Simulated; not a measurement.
# LuNb6H: from a guess to a relaxed structure, part 4 of 4

The task: take a trial cell of LuNb6H to zero force and stress.

DFT PBE, scalar-relativistic, plane waves, PAW. Earlier steps stand in the parts before.

## Step 6: Changed: ecutwfc 550 eV, n_extra_bands 8

Contents of input.yaml:

```yaml
crystal:
  lattice:
    - [5.3628306233, 0.0, 0.0]
    - [0.0, 5.3628306233, 0.0]
    - [0.0, 0.0, 5.3628306233]
  atoms:
    - { symbol: Lu, position: [0.5, 0.5, 0.5] }
    - { symbol: Nb, position: [0.0, 0.5, 0.5] }
    - { symbol: Nb, position: [0.5, 0.0, 0.5] }
    - { symbol: Nb, position: [0.5, 0.5, 0.0] }
    - { symbol: Nb, position: [0.5, 0.0, 0.0] }
    - { symbol: Nb, position: [0.0, 0.5, 0.0] }
    - { symbol: Nb, position: [0.0, 0.0, 0.5] }
    - { symbol: H, position: [0.0, 0.0, 0.0] }
basis:
  ecutwfc: "550 eV"
kpoints:
  mp_grid: { grid: [8, 8, 8] }
hamiltonian:
  xc: pbe
scf:
  occupations: { method: gaussian, width: 0.1 }
  n_extra_bands: 8
output:
  forces: true
  eigenvalues: true
  stress: true
```

Command:

```sh
> dft run input.yaml --threads 1 --pin off --max-ram 2560MiB --backend cpu --events-out ev --progress --plain --runs-dir out
```

Log, shortened:

```text
Warning: RAYON_NUM_THREADS=1 ignored (pool sized by the plan → 1); use --threads N
scf.n_extra_bands = 8 over 52 filled bands (N_el = 104.0): the run solves 60 bands
[...]
Pseudopotentials: kind: paw
Pseudopotential: Lu, paw, valence charge 25, recommended cutoff 420 eV (normal), Lu.paw
Pseudopotential: Nb, paw, valence charge 13, recommended cutoff 420 eV (normal), Nb.paw
Pseudopotential: H, paw, valence charge 1, recommended cutoff 420 eV (normal), H.paw
[...]
  atom   5  Nb    -0.00000000    -0.00000000     0.00000000
  atom   6  Nb     0.00000000     0.00000000     0.00000000
  atom   7  Nb     0.00000000     0.00000000     0.00000000
  atom   8  H     -0.00000000     0.00000000    -0.00000000
[...]
--- Stress (GPa, compression-positive) ---
       -0.005404       0.000000       0.000000
        0.000000      -0.005404       0.000000
        0.000000       0.000000      -0.005404
  P = ⅓ Tr σ = -0.0054 GPa (-0.054 kbar)
--- Band table (eV; the first three rows and the last of 35) ---
[...]
```

Wall time 77 s (1 thread of Intel Xeon at 2.50GHz (Skylake/Cascade Lake), shared host); peak memory 0.69 GiB.

| run | ending | energy change | pressure (GPa) | gap (eV) | force (eV/Å) | cycles | time |
| --- | --- | --- | --- | --- | --- | --- | --- |
| step 5 | converged | 0 | 0.0 | 0.00 | 0.00 | - | 3.9 min |
| variant | converged | -0.8 meV/atom | 0.0 | 0.00 | 0.00 | 9 | 77 s |

Changing the cutoff and band count moves the energy by -0.8 meV/atom. More plane waves (550 against 420 eV) lower the energy, so the reference carries at least that much basis error.

## Step 7: Results

What follows sums up all 4 parts. Changes of volume or cell count from the first structure of part 1.

| quantity | value |
| --- | --- |
| symmetry at the end (tolerance 0.05 Å) | space group Pm-3m (No. 221) |
| conventional cell | a = 5.363 Å, b = 5.363 Å, c = 5.363 Å, α = 90.00°, β = 90.00°, γ = 90.00° |
| volume | 19.28 Å³/atom |
| energy over the elements (uncorrected; H, N, O, F and Cl as molecules) | +1.15 eV/atom |
| gap on the mesh | none (metal) |

The space group Pm-3m (No. 221) is kept, and the volume per atom grows by 23.3 % from the first guess. With a positive formation energy it can't be a ground state. No finished test with a distortion of lower symmetry is shown, so the end may be a saddle point. The runs treat Lu without spin-orbit coupling. Other magnetic orders were not searched.
